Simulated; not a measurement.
**LiBeH3: response at fixed volumes**

The task, for LiBeH3: find the volume at zero pressure and compute its response at set volumes.

Program: an electronic-structure code. Level of theory: DFT PBE+D3(BJ), scalar-relativistic, plane waves, PAW. These are calculated values, not measurements.

**1. The structure to begin with**

It takes space group Pm-3m (No. 221, cubic). Conventional cell: a = 3.600 Å, b = 3.600 Å, c = 3.600 Å, α = 90.00°, β = 90.00°, γ = 90.00°. Around Li (site symmetry m-3m) lie 12 H at 2.55 Å. Around Be (site symmetry m-3m) lie 6 H at 1.80 Å. H (site symmetry 4/mmm) has 2 Be at 1.80 Å and 4 Li at 2.55 Å as nearest neighbours.

Structure file:

```
CELL_PARAMETERS angstrom
3.60000 0.00000 0.00000
0.00000 3.60000 0.00000
0.00000 0.00000 3.60000
ATOMIC_POSITIONS crystal
Li 0.00000 0.00000 0.00000
Be 0.50000 0.50000 0.50000
H 0.50000 0.50000 0.00000
H 0.50000 0.00000 0.50000
H 0.00000 0.50000 0.50000
```

The cell was made up by rule, so the compound may not exist in this form.

This is a trial structure, the perovskite prototype, and another one may lie lower.

**2. Coarse point 1 of the search for the rest volume**

input.yaml

```yaml
crystal:
  lattice:
    - [3.6, 0.0, 0.0]
    - [0.0, 3.6, 0.0]
    - [0.0, 0.0, 3.6]
  atoms:
    - { symbol: Li, position: [0.0, 0.0, 0.0] }
    - { symbol: Be, position: [0.5, 0.5, 0.5] }
    - { symbol: H, position: [0.5, 0.5, 0.0] }
    - { symbol: H, position: [0.5, 0.0, 0.5] }
    - { symbol: H, position: [0.0, 0.5, 0.5] }
basis:
  ecutwfc: 420
kpoints:
  mp_grid: { grid: [6, 6, 6] }
hamiltonian:
  xc: pbe
  dispersion: d3bj
scf:
  occupations: { method: gaussian, width: 0.05 }
output:
  forces: true
  stress: true
  eigenvalues: true
```

Launch:

```bash
> dft run input.yaml --threads 2 --pin off --max-ram 5120MiB --backend cpu --events-out ev --progress --plain --runs-dir out
```

Log (excerpt; [...] marks lines left out):

```text
[...]
SCF converged after 6 iterations
Free energy (F): -345.362198 eV
[...]
E sigma→0 (E₀):  -345.362198 eV
Fermi energy:    1.676284 eV
[...]
--- Forces (eV/Å), atoms counted from 1 ---
  atom   1  Li    -0.00000000    -0.00000000    -0.00000000
  atom   2  Be     0.00000000    -0.00000000     0.00000000
  atom   3  H     -0.00000000    -0.00000000     0.00000000
  atom   4  H     -0.00000000    -0.00000000     0.00000000
  atom   5  H      0.00000000     0.00000000     0.00000000
[...]
--- Stress (GPa, compression-positive) ---
      -13.166857       0.000000       0.000000
        0.000000     -13.166857       0.000000
        0.000000       0.000000     -13.166857
  P = ⅓ Tr σ = -13.1669 GPa (-131.669 kbar)
--- Band table (eV; the first three rows and the last of 20) ---
  k-point 0: bands = ["-45.7443", "-6.7814", "1.0013", "1.0013", "4.1389", "4.1389", "4.1389", "8.8142", "12.3184"]
[...]
```

It took 1.7 s on 2 threads of AMD EPYC (Zen 3), shared host; peak memory 0.3 GiB.

**3. Coarse point 2 of the search for the rest volume**

Edit input.yaml of step 2 so:

```diff
@@ -2,5 +2,5 @@
   lattice:
-    - [3.6, 0.0, 0.0]
-    - [0.0, 3.6, 0.0]
-    - [0.0, 0.0, 3.6]
+    - [3.463198781, 0.0, 0.0]
+    - [0.0, 3.463198781, 0.0]
+    - [0.0, 0.0, 3.463198781]
   atoms:
```

Launch:

```bash
> dft run input.yaml --threads 2 --pin off --max-ram 5120MiB --backend cpu --events-out ev --progress --plain --runs-dir out
```

Log (excerpt; [...] marks lines left out):

```text
[...]
SCF converged after 6 iterations
Free energy (F): -345.782705 eV
[...]
E sigma→0 (E₀):  -345.782705 eV
Fermi energy:    2.507282 eV
[...]
--- Forces (eV/Å), atoms counted from 1 ---
  atom   1  Li    -0.00000000     0.00000000    -0.00000000
  atom   2  Be     0.00000000     0.00000000     0.00000000
  atom   3  H     -0.00000000    -0.00000000    -0.00000000
  atom   4  H      0.00000000    -0.00000000     0.00000000
  atom   5  H      0.00000000    -0.00000000     0.00000000
[...]
--- Stress (GPa, compression-positive) ---
      -12.846245       0.000000       0.000000
        0.000000     -12.846245       0.000000
        0.000000       0.000000     -12.846245
  P = ⅓ Tr σ = -12.8462 GPa (-128.462 kbar)
--- Band table (eV; the first three rows and the last of 20) ---
  k-point 0: bands = ["-44.9851", "-6.8037", "1.6472", "1.6472", "4.8296", "4.8296", "4.8296", "10.3211"]
[...]
```

Run time: 1.6 s. Hardware: 2 threads of AMD EPYC (Zen 3), shared host; peak memory 0.29 GiB.

**4. Seeking zero pressure, try 3**

Edit input.yaml of step 3 so:

```diff
@@ -2,5 +2,5 @@
   lattice:
-    - [3.463198781, 0.0, 0.0]
-    - [0.0, 3.463198781, 0.0]
-    - [0.0, 0.0, 3.463198781]
+    - [3.2149489581, 0.0, 0.0]
+    - [0.0, 3.2149489581, 0.0]
+    - [0.0, 0.0, 3.2149489581]
   atoms:
```

Launch:

```bash
> dft run input.yaml --threads 2 --pin off --max-ram 5120MiB --backend cpu --events-out ev --progress --plain --runs-dir out
```

Log (excerpt; [...] marks lines left out):

```text
[...]
SCF converged after 6 iterations
Free energy (F): -346.309796 eV
[...]
E sigma→0 (E₀):  -346.309796 eV
Fermi energy:    4.382894 eV
[...]
--- Forces (eV/Å), atoms counted from 1 ---
  atom   1  Li     0.00000000     0.00000000    -0.00000000
  atom   2  Be     0.00000000     0.00000000     0.00000000
  atom   3  H     -0.00000000    -0.00000000    -0.00000000
  atom   4  H     -0.00000000    -0.00000000     0.00000000
  atom   5  H      0.00000000     0.00000000    -0.00000000
[...]
--- Stress (GPa, compression-positive) ---
       -5.952394       0.000000       0.000000
        0.000000      -5.952394       0.000000
        0.000000       0.000000      -5.952394
  P = ⅓ Tr σ = -5.9524 GPa (-59.524 kbar)
--- Band table (eV; the first three rows and the last of 20) ---
  k-point 0: bands = ["-43.4300", "-6.7718", "3.0909", "3.0909", "6.3443", "6.3443", "6.3443", "13.6899"]
[...]
```

Wall time 1.2 s (2 threads of AMD EPYC (Zen 3), shared host); peak memory 0.29 GiB.

**5. Seeking zero pressure, try 4**

Edit input.yaml of step 4 so:

```diff
@@ -2,5 +2,5 @@
   lattice:
-    - [3.2149489581, 0.0, 0.0]
-    - [0.0, 3.2149489581, 0.0]
-    - [0.0, 0.0, 3.2149489581]
+    - [3.1126872499, 0.0, 0.0]
+    - [0.0, 3.1126872499, 0.0]
+    - [0.0, 0.0, 3.1126872499]
   atoms:
```

Launch:

```bash
> dft run input.yaml --threads 2 --pin off --max-ram 5120MiB --backend cpu --events-out ev --progress --plain --runs-dir out
```

Log (excerpt; [...] marks lines left out):

```text
[...]
SCF converged after 6 iterations
Free energy (F): -346.374377 eV
[...]
E sigma→0 (E₀):  -346.374377 eV
Fermi energy:    5.327138 eV
[...]
--- Forces (eV/Å), atoms counted from 1 ---
  atom   1  Li    -0.00000000    -0.00000000    -0.00000000
  atom   2  Be     0.00000000    -0.00000000     0.00000000
  atom   3  H      0.00000000    -0.00000000    -0.00000000
  atom   4  H      0.00000000    -0.00000000    -0.00000000
  atom   5  H      0.00000000     0.00000000    -0.00000000
[...]
--- Stress (GPa, compression-positive) ---
       -0.397674       0.000000       0.000000
        0.000000      -0.397674       0.000000
       -0.000000       0.000000      -0.397674
  P = ⅓ Tr σ = -0.3977 GPa (-3.977 kbar)
--- Band table (eV; the first three rows and the last of 20) ---
  k-point 0: bands = ["-42.7125", "-6.7173", "3.8076", "3.8076", "7.0875", "7.0875", "7.0875", "15.3752"]
[...]
```

It took 1.5 s on 2 threads of AMD EPYC (Zen 3), shared host; peak memory 0.29 GiB.

Symmetry fixes shape and atoms, so only the volume is sought, on a coarse mesh:

```csv
try,volume (Å³/atom),pressure (GPa)
1,9.331,-13.17
2,8.307,-12.85
3,6.646,-5.95
4,6.032,-0.40
```

**6. Single point at 1.000 V0**

input.yaml

```yaml
crystal:
  lattice:
    - [3.1127, 0.0, 0.0]
    - [0.0, 3.1127, 0.0]
    - [0.0, 0.0, 3.1127]
  atoms:
    - { symbol: Li, position: [0.0, 0.0, 0.0] }
    - { symbol: Be, position: [0.5, 0.5, 0.5] }
    - { symbol: H, position: [0.5, 0.5, 0.0] }
    - { symbol: H, position: [0.5, 0.0, 0.5] }
    - { symbol: H, position: [0.0, 0.5, 0.5] }
basis:
  ecutwfc: 420
kpoints:
  mp_grid: { grid: [10, 10, 10] }
hamiltonian:
  xc: pbe
  dispersion: d3bj
scf:
  occupations: { method: gaussian, width: 0.02 }
output:
  forces: true
  stress: true
  eigenvalues: true
```

Launch:

```bash
> dft run input.yaml --threads 2 --pin off --max-ram 5120MiB --backend cpu --events-out ev --progress --plain --runs-dir out
```

Log (excerpt; [...] marks lines left out):

```text
Warning: RAYON_NUM_THREADS=2 ignored (pool sized by the plan → 2); use --threads N
[...]
Pseudopotentials: kind: paw
Pseudopotential: Li, paw, valence charge 3, recommended cutoff 420 eV (normal), Li.paw
Pseudopotential: Be, paw, valence charge 2, recommended cutoff 420 eV (normal), Be.paw
Pseudopotential: H, paw, valence charge 1, recommended cutoff 420 eV (normal), H.paw
Functional definition: PBE
[...]
Crystal: 5 atoms, lattice volume = 30.159 Å³
Basis set: ecut = 420 eV, 619 PW (Γ), exchange–correlation on 48×48×48 points (8 copies of the dense FFT grid, shifted against one another)
Bands: 9, of which v1, the nominal top of the filled ones, is band 4 counted from 1 (3 counted from 0)
Symmetry: 48 space group operations
Space group: Pm-3m (ITA 221), of the structure as read, at distance tolerance 3.1e-5 Å
k-points: 56 of 1000
[...]
SCF iter   1: F=—  HF=-346.381910 eV  |F-HF|=—  |Δ(HF+E_count)|=         —  Δρ=1.75e-3  dr2=1.15e-3  ethr=1.77e-3  ⟨swp⟩=5.7  Hψ=3616  notcnv=0
[...]
SCF iter   6: F=-346.381043 eV  HF=-346.381043 eV  |F-HF|=3.33e-10  |Δ(HF+E_count)|=   1.67e-8  Δρ=1.16e-6  dr2=6.68e-10  ethr=5.42e-10  ⟨swp⟩=1.7  Hψ=1349  notcnv=0
[...]
SCF converged after 6 iterations
Free energy (F): -346.381043 eV
[...]
E sigma→0 (E₀):  -346.381043 eV
Fermi energy:    5.324549 eV
[...]
--- Forces (eV/Å), atoms counted from 1 ---
  atom   1  Li    -0.00000000     0.00000000    -0.00000000
  atom   2  Be    -0.00000000    -0.00000000    -0.00000000
  atom   3  H      0.00000000     0.00000000     0.00000000
  atom   4  H      0.00000000    -0.00000000    -0.00000000
  atom   5  H      0.00000000    -0.00000000     0.00000000
[...]
--- Stress (GPa, compression-positive) ---
       -0.492941       0.000000      -0.000000
        0.000000      -0.492941      -0.000000
        0.000000       0.000000      -0.492941
  P = ⅓ Tr σ = -0.4929 GPa (-4.929 kbar)
--- Band table (eV; the first three rows and the last of 56) ---
  k-point 0: bands = ["-42.7107", "-6.7192", "3.8041", "3.8041", "7.0872", "7.0872", "7.0872", "15.3749"]
[...]
```

Wall time 2 s (2 threads of AMD EPYC (Zen 3), shared host); peak memory 0.31 GiB.

(Part 1 of 2 ends here.)
